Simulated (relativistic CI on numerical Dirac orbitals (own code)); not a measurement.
# Re XXXVIII (Re³⁷⁺): levels and lines

The task is the spectrum of Re³⁷⁺: levels, purity of their labels, lifetimes and lines; runs with one setting changed show what the result hangs on.

Method: Dirac-Coulomb-Breit CI, KLI orbitals optimised for each configuration, model QED (radiative potential, 1s self-energy scaled to tabulated hydrogen-like ionisation energies). Code: relativistic CI on numerical Dirac orbitals (own code) version 4.

## 1. The system

* ion: Re³⁷⁺ (Re XXXVIII)
* nuclear charge: 75
* electrons: 38
* isotope: A = 187
* first configuration typed: [Kr] 4d2

The outer shells:

first configuration typed
```
[Kr] core
4d [↑ ][↑ ][  ][  ][  ]
```

## 2. The main run

The run's settings:

```ini
atom Re  Z=75  charge=37  electrons=38
nucleus A=187  rms_radius_fm=5.3698
hamiltonian dirac-coulomb  breit=on  qed=on  c_scale=1
orbitals kli  potential=per-configuration
slater_scale 1
correlation none
mixing on
configurations
  [Kr] 4d2
  [Kr] 4d 4f
  [Ar] 3d10 4s2 4p5 4d3
  [Ar] 3d10 4s 4p6 4d3
  [Ar] 3d10 4s2 4p5 4d2 4f
  [Ar] 3d10 4s 4p6 4d2 4f
  [Kr] 4d 5s
  [Kr] 4f 5s
  [Kr] 4d 5p
  [Kr] 4f2
  [Ar] 3d10 4s2 4p5 4f3
  [Ar] 3d10 4s 4p6 4f3
  [Kr] 4f 5p
  [Ar] 3d10 4s2 4p5 4f2 5p
  [Ar] 3d10 4s 4p6 4f2 5p
end
```

Started as:

```console
python run_levels.py task.json out
```

The settings of every run stand in task.json; they run in order.

Main fields of the result record, rounded:

```text
{
  "status": "converged",
  "levels [i, E_cm, J2, conf, term, w_term, jj, w_jj, g, tau_s]": [
    [0, 0, 4, "4s2 4p6 4d2", "3F", 0.7529, "4d3/2^2", 0.9829, 0.7562, "-"],
    [1, 71178.127, 0, "4s2 4p6 4d2", "3P", 0.746, "4d3/2^2", 0.9656, "-", 0.2163],
    [2, 151171.98, 6, "4s2 4p6 4d2", "3F", 0.9925, "4d3/2 4d5/2", 0.9925, 1.079, 1.494e-05],
    [3, 184230.42, 4, "4s2 4p6 4d2", "3P", 0.4918, "4d3/2 4d5/2", 0.9815, 1.181, 2.878e-05],
    [4, 194883, 8, "4s2 4p6 4d2", "1G", 0.6318, "4d3/2 4d5/2", 0.9592, 1.086, 0.001569],
    [5, 195191.99, 2, "4s2 4p6 4d2", "3P", 0.9914, "4d3/2 4d5/2", 0.9914, 1.497, 3.287e-05],
    [6, 330523.39, 8, "4s2 4p6 4d2", "3F", 0.6321, "4d5/2^2", 0.9593, 1.155, 1.072e-05],
    [7, 353927.66, 4, "4s2 4p6 4d2", "3P", 0.4716, "4d5/2^2", 0.99, 1.216, 9.795e-06],
    [8, 440933.92, 0, "4s2 4p6 4d2", "1S", 0.7478, "4d5/2^2", 0.9665, "-", 5.042e-06],
    [9, 1296814.5, 4, "4s2 4p5 4d3", "3D*", 0.2524, "4p3/2^3 4d3/2^3", 0.9218, 1.116, 3.361e-10],
    [10, 1309420.1, 2, "4s2 4p5 4d3", "5D*", 0.3374, "4p3/2^3 4d3/2^3", 0.8647, 0.9832, 2.755e-10],
    [11, 1326401.2, 0, "4s2 4p5 4d3", "5D*", 0.6275, "4p3/2^3 4d3/2^3", 0.8934, "-", 1.559e-09],
    [12, 1339408.5, 6, "4s2 4p5 4d3", "3F*", 0.2356, "4p3/2^3 4d3/2^3", 0.9165, 1.069, 7.691e-10],
    [13, 1416196.4, 6, "4s2 4p5 4d3", "5F*", 0.3429, "4p3/2^3 4d3/2^2 4d5/2", 0.9132, 1.308, 4.569e-10],
    [14, 1433224.1, 4, "4s2 4p5 4d3", "5S*", 0.3554, "4p3/2^3 4d3/2^2 4d5/2", 0.9146, 1.65, 2.176e-10],
    [15, 1436579.3, 8, "4s2 4p5 4d3", "5G*", 0.3284, "4p3/2^3 4d3/2^2 4d5/2", 0.9225, 1.22, 5.902e-10],
    [16, 1452529.3, 4, "4s2 4p5 4d3", "3F*", 0.4088, "4p3/2^3 4d3/2^2 4d5/2", 0.9307, 1.039, 2.269e-10],
    [17, 1460145.8, 2, "4s2 4p5 4d3", "5D*", 0.401, "4p3/2^3 4d3/2^2 4d5/2", 0.943, 0.9299, 1.152e-10],
    [18, 1466329.6, 10, "4s2 4p5 4d3", "3G*", 0.2729, "4p3/2^3 4d3/2^2 4d5/2", 0.9, 1.183, 2.722e-10],
    [19, 1470575.8, 6, "4s2 4p5 4d3", "3G*", 0.4371, "4p3/2^3 4d3/2^2 4d5/2", 0.9309, 1.006, 2.041e-10],
    [20, 1472646.2, 8, "4s2 4p5 4d3", "3F*", 0.3264, "4p3/2^3 4d3/2^2 4d5/2", 0.9314, 1.148, 3.855e-10],
    [21, 1476568.5, 0, "4s2 4p5 4d3", "3P*", 0.457, "4p3/2^3 4d3/2^2 4d5/2", 0.861, "-", 4.826e-10],
    [22, 1478062.4, 12, "4s2 4p5 4d3", "3H*", 0.4492, "4p3/2^3 4d3/2^2 4d5/2", 0.9568, 1.139, 0.009571],
    [23, 1500832.1, 8, "4s2 4p5 4d3", "3G*", 0.3035, "4p3/2^3 4d3/2^2 4d5/2", 0.9271, 1.108, 1.44e-09],
    [24, 1507642.9, 4, "4s2 4p5 4d3", "3D*", 0.3089, "4p3/2^3 4d3/2^2 4d5/2", 0.9284, 1.201, 6.448e-10],
    [25, 1508056.8, 6, "4s2 4p5 4d3", "3G*", 0.2345, "4p3/2^3 4d3/2^2 4d5/2", 0.9148, 1.177, 5.455e-10],
    [26, 1508467.4, 2, "4s2 4p5 4d3", "3S*", 0.3381, "4p3/2^3 4d3/2^2 4d5/2", 0.9353, 1.627, 1.048e-10],
    [27, 1536550.8, 10, "4s2 4p5 4d3", "3G*", 0.3325, "4p3/2^3 4d3/2^2 4d5/2", 0.9287, 1.101, 1.623e-09],
    [28, 1553134.5, 8, "4s2 4p5 4d3", "5D*", 0.3923, "4p3/2^3 4d3/2^2 4d5/2", 0.7951, 1.245, 9.405e-09],
    [29, 1556598.9, 6, "4s2 4p5 4d3", "3G*", 0.5373, "4p3/2^3 4d3/2^2 4d5/2", 0.6194, 0.8223, 5.89e-12],
    [30, 1570917.9, 4, "4s2 4p5 4d3", "3P*", 0.3591, "4p3/2^3 4d3/2^2 4d5/2", 0.8633, 1.314, 6.535e-11],
    [31, 1584371.6, 8, "4s2 4p5 4d3", "3G*", 0.2872, "4p3/2^3 4d3/2 4d5/2^2", 0.8613, 1.199, 6.733e-10],
    [32, 1595131.4, 4, "4s2 4p5 4d3", "3F*", 0.2418, "4p3/2^3 4d3/2^2 4d5/2", 0.513, 0.9249, 4.571e-12],
    [33, 1597325.3, 4, "4s2 4p5 4d3", "3F*", 0.3295, "4p3/2^3 4d3/2 4d5/2^2", 0.7699, 1.138, 2.507e-11],
    [34, 1600211.9, 10, "4s2 4p5 4d3", "5G*", 0.2778, "4p3/2^3 4d3/2 4d5/2^2", 0.8728, 1.204, 1.868e-10],
    [35, 1605260.1, 6, "4s2 4p5 4d3", "3D*", 0.3898, "4p3/2^3 4d3/2^2 4d5/2", 0.7681, 1.283, 1.1e-10],
    [36, 1616008.1, 12, "4s2 4p5 4d3", "5G*", 0.527, "4p3/2^3 4d3/2 4d5/2^2", 0.9151, 1.185, 1.816e-05],
    [37, 1625627.5, 2, "4s2 4p5 4d3", "3P*", 0.3761, "4p3/2^3 4d3/2^2 4d5/2", 0.5921, 0.985, 3.809e-12],
    [38, 1628425.1, 6, "4s2 4p5 4d3", "5D*", 0.2112, "4p3/2^3 4d3/2 4d5/2^2", 0.8978, 1.175, 4.241e-11],
    [39, 1630269.9, 4, "4s2 4p5 4d3", "3D*", 0.3074, "4p3/2^3 4d3/2 4d5/2^2", 0.8449, 1.259, 3.232e-11],
    [40, 1639736.6, 2, "4s2 4p5 4d3", "3P*", 0.444, "4p3/2^3 4d3/2 4d5/2^2", 0.6282, 1.273, 5.721e-12],
    [41, 1640382.8, 10, "4s2 4p5 4d3", "3H*", 0.3363, "4p3/2^3 4d3/2 4d5/2^2", 0.9266, 1.146, 1.86e-10],
    [42, 1640626.4, 8, "4s2 4p5 4d3", "3G*", 0.3627, "4p3/2^3 4d3/2 4d5/2^2", 0.858, 1.124, 4.908e-11],
    [43, 1644003, 14, "4s2 4p5 4d3", "3I*", 0.9982, "4p3/2^3 4d3/2 4d5/2^2", 0.9982, 1.139, 4.457e-05],
    [44, 1648293.2, 6, "4s2 4p5 4d3", "3D*", 0.5175, "4p3/2^3 4d3/2 4d5/2^2", 0.8029, 1.269, 1.279e-10],
    "... 155 more rows left out ..."
  ],
  "lines, the strongest and those to the lowest levels [upper, lower, type, S_au, A_per_s, branching]": [
    [2, 0, "M1", 5.029, 6.695e+04, 0.9999],
    [3, 0, "M1", 1.022, 3.446e+04, 0.9917],
    [4, 2, "M1", 2.449, 613, 0.9619],
    [5, 0, "M1", 0.07012, 4689, 0.1541],
    [5, 1, "M1", 1.496, 2.566e+04, 0.8433],
    [6, 2, "M1", 4.272, 7.386e+04, 0.7917],
    [7, 2, "M1", 0.3527, 1.586e+04, 0.1554],
    [85, 0, "E1", 1.181, 2.564e+12, 0.9825],
    [88, 6, "E1", 0.5199, 7.252e+11, 0.7594],
    [90, 2, "E1", 0.5743, 8.668e+11, 0.6657],
    [93, 4, "E1", 0.6483, 7.506e+11, 0.7676],
    [94, 6, "E1", 0.7255, 8.172e+11, 0.8263],
    [101, 0, "E1", 0.6261, 2.812e+12, 0.9792],
    [102, 2, "E1", 0.372, 1.064e+12, 0.6089],
    [103, 3, "E1", 0.3169, 1.228e+12, 0.6857],
    [105, 2, "E1", 0.5223, 1.189e+12, 0.8277],
    [107, 4, "E1", 0.8441, 1.518e+12, 0.984],
    [108, 0, "E1", 0.3315, 3.007e+12, 0.6404],
    [116, 2, "E1", 0.3963, 1.933e+12, 0.8235],
    [120, 4, "E1", 0.2483, 8.463e+11, 0.5854],
    [121, 2, "E1", 0.2563, 7.628e+11, 0.1792],
    [121, 4, "E1", 1.241, 3.493e+12, 0.8204],
    [122, 3, "E1", 0.3712, 1.366e+12, 0.3467],
    [122, 4, "E1", 0.5089, 1.847e+12, 0.4689],
    [123, 5, "E1", 0.3511, 1.786e+12, 0.6317],
    [124, 3, "E1", 0.3651, 3.174e+12, 0.6802],
    [127, 6, "E1", 0.2566, 5.491e+11, 0.9806],
    [129, 6, "E1", 1.174, 3.167e+12, 0.9915],
    [130, 6, "E1", 1.067, 2.364e+12, 0.9841],
    [131, 6, "E1", 0.6353, 2.215e+12, 0.7055],
    [131, 7, "E1", 0.2662, 9e+11, 0.2866],
    [132, 7, "E1", 0.3201, 1.524e+12, 0.9881],
    [134, 7, "E1", 0.3747, 3.026e+12, 0.9154],
    [135, 7, "E1", 0.5812, 2.032e+12, 0.7392],
    [136, 7, "E1", 0.2611, 1.326e+12, 0.9853],
    [138, 8, "E1", 0.3471, 2.813e+12, 0.9809]
  ],
  "n_levels_all": 1718,
  "total_energy [Ha]": -15871.480039,
  "configurations [conf, odd, states, E_av_cm, breit_Ha, qed_Ha, corr_Ha]": [
    ["4s2 4p6 4d2", 0, 45, 241600, 17.76, 12.28, "-"],
    ["4s2 4p6 4d 4f", 1, 140, 1.92855e+06, 17.73, 12.28, "-"],
    ["4s2 4p5 4d3", 1, 720, 1.9444e+06, 17.72, 12.27, "-"],
    ["4s 4p6 4d3", 0, 240, 3.38859e+06, 17.73, 12.23, "-"],
    ["4s2 4p5 4d2 4f", 0, 3780, 3.61134e+06, 17.69, 12.27, "-"],
    ["4s 4p6 4d2 4f", 1, 1260, 5.05787e+06, 17.7, 12.23, "-"],
    ["4s2 4p6 4d 5s", 0, 20, 4.25938e+06, 17.76, 12.3, "-"],
    ["4s2 4p6 4f 5s", 1, 28, 5.94342e+06, 17.73, 12.3, "-"],
    ["4s2 4p6 4d 5p", 1, 60, 4.86958e+06, 17.76, 12.28, "-"],
    ["4s2 4p6 4f2", 0, 91, 3.63675e+06, 17.71, 12.28, "-"],
    ["4s2 4p5 4f3", 0, 2184, 7.00894e+06, 17.64, 12.27, "-"],
    ["4s 4p6 4f3", 1, 728, 8.46014e+06, 17.65, 12.23, "-"],
    ["4s2 4p6 4f 5p", 0, 84, 6.55335e+06, 17.74, 12.28, "-"],
    ["4s2 4p5 4f2 5p", 0, 3276, 9.90816e+06, 17.67, 12.28, "-"],
    "... 1 more rows left out ..."
  ],
  "radial 4s2 4p6 4d2 [Ha, bohr]": {"<r^-3>(4d)": 190.45, "<r^1>(4d)": 0.41242, "<r^2>(4d)": 0.19441, "<r^4>(4d)": 0.055174, "F2(4d,4d)": 1.1079, "F4(4d,4d)": 0.75505, "zeta(4d)": 0.29614},
  "radial 4s2 4p6 4d 4f [Ha, bohr]": {"<r^-3>(4d)": 190.11, "<r^1>(4d)": 0.41277, "<r^2>(4d)": 0.19474, "<r^4>(4d)": 0.055363, "zeta(4d)": 0.29582, "<r^-3>(4f)": 44.197, "<r^1>(4f)": 0.38557, "<r^2>(4f)": 0.16816, "<r^4>(4f)": 0.043989, "<r^6>(4f)": 0.016504, "F2(4d,4f)": 1.1162, "F4(4d,4f)": 0.72676, "G1(4d,4f)": 1.1279, "G3(4d,4f)": 0.78581, "G5(4d,4f)": 0.57999, "zeta(4f)": 0.051823},
  "ionisation_energy [eV]": 1641.54
}
```

Wall time 0.98 s (1 thread of Intel Xeon 6975P-C (Granite Rapids), shared host).

Lowest levels:

```tsv
level	energy (eV)	LS purity (%)	jj purity (%)	radiative lifetime (s)
4d2 [4d3/2^2] J=2	0.00	75	98	-
4d2 [4d3/2^2] J=0	8.82	75	97	0.22
4d2 3F3	18.74	99	99	1.5e-05
4d2 [4d3/2 4d5/2] J=2	22.84	49	98	2.9e-05
4d2 [4d3/2 4d5/2] J=4	24.16	63	96	0.0016
4d2 3P1	24.20	99	99	3.3e-05
4d2 [4d5/2^2] J=4	40.98	63	96	1.1e-05
4d2 [4d5/2^2] J=2	43.88	47	99	9.8e-06
4d2 [4d5/2^2] J=0	54.67	75	97	5e-06
4p5 4d3 [4p3/2^3 4d3/2^3] J=2°	160.78	25	92	3.4e-10
4p5 4d3 [4p3/2^3 4d3/2^3] J=1°	162.35	34	86	2.8e-10
4p5 4d3 [4p3/2^3 4d3/2^3] J=0°	164.45	63	89	1.6e-09
4p5 4d3 [4p3/2^3 4d3/2^3] J=3°	166.07	24	92	7.7e-10
4p5 4d3 [4p3/2^3 4d3/2^2 4d5/2] J=3°	175.59	34	91	4.6e-10
```

Where the configurations lie:

```tsv
configuration	levels among the lowest 60	parity	lowest (eV)	highest (eV)
4d2	9	even	0.00	54.67
4p5 4d3	50	odd	160.78	218.72
4d 4f	1	odd	211.81	211.81
```

Strongest E1 lines among the lowest 200 of 1718 levels, by gA:

```tsv
upper	lower	wavelength (nm)	A (1/s)
4p5 4d3 [4p1/2 4p3/2^4 4d3/2^2 4d5/2] J=4° (ii)	4d2 [4d3/2 4d5/2] J=4	4.309	3.49e+12
4p5 4d3 [4p1/2 4p3/2^4 4d3/2 4d5/2^2] J=4° (iii)	4d2 [4d5/2^2] J=4	4.370	3.17e+12
4p5 4d3 [4p1/2 4p3/2^4 4d3/2 4d5/2^2] J=5° (ii)	4d2 [4d5/2^2] J=4	4.365	2.36e+12
4d 4f [4d3/2 4f5/2] J=3°	4d2 [4d3/2^2] J=2	5.108	2.56e+12
4p5 4d3 [4p1/2 4p3/2^4 4d3/2^2 4d5/2] J=5°	4d2 [4d3/2 4d5/2] J=4	4.679	1.52e+12
4p5 4d3 [4p1/2 4p3/2^4 4d3/2 4d5/2^2] J=3° (iii)	4d2 [4d5/2^2] J=4	4.362	2.22e+12
4p5 4d3 [4p1/2 4p3/2^4 4d3/2 4d5/2^2] J=3° (iv)	4d2 [4d5/2^2] J=2	4.358	2.03e+12
4p5 4d3 [4p1/2 4p3/2^4 4d3/2^3] J=2°	4d2 [4d3/2^2] J=2	4.485	2.81e+12
4p5 4d3 [4p1/2 4p3/2^4 4d3/2^2 4d5/2] J=3° (iii)	4d2 [4d3/2 4d5/2] J=4	4.304	1.85e+12
4p5 4d3 [4p1/2 4p3/2^4 4d3/2^2 4d5/2] J=4°	4d2 3F3	4.625	1.19e+12
```

(Continued in part 2 of 2.)
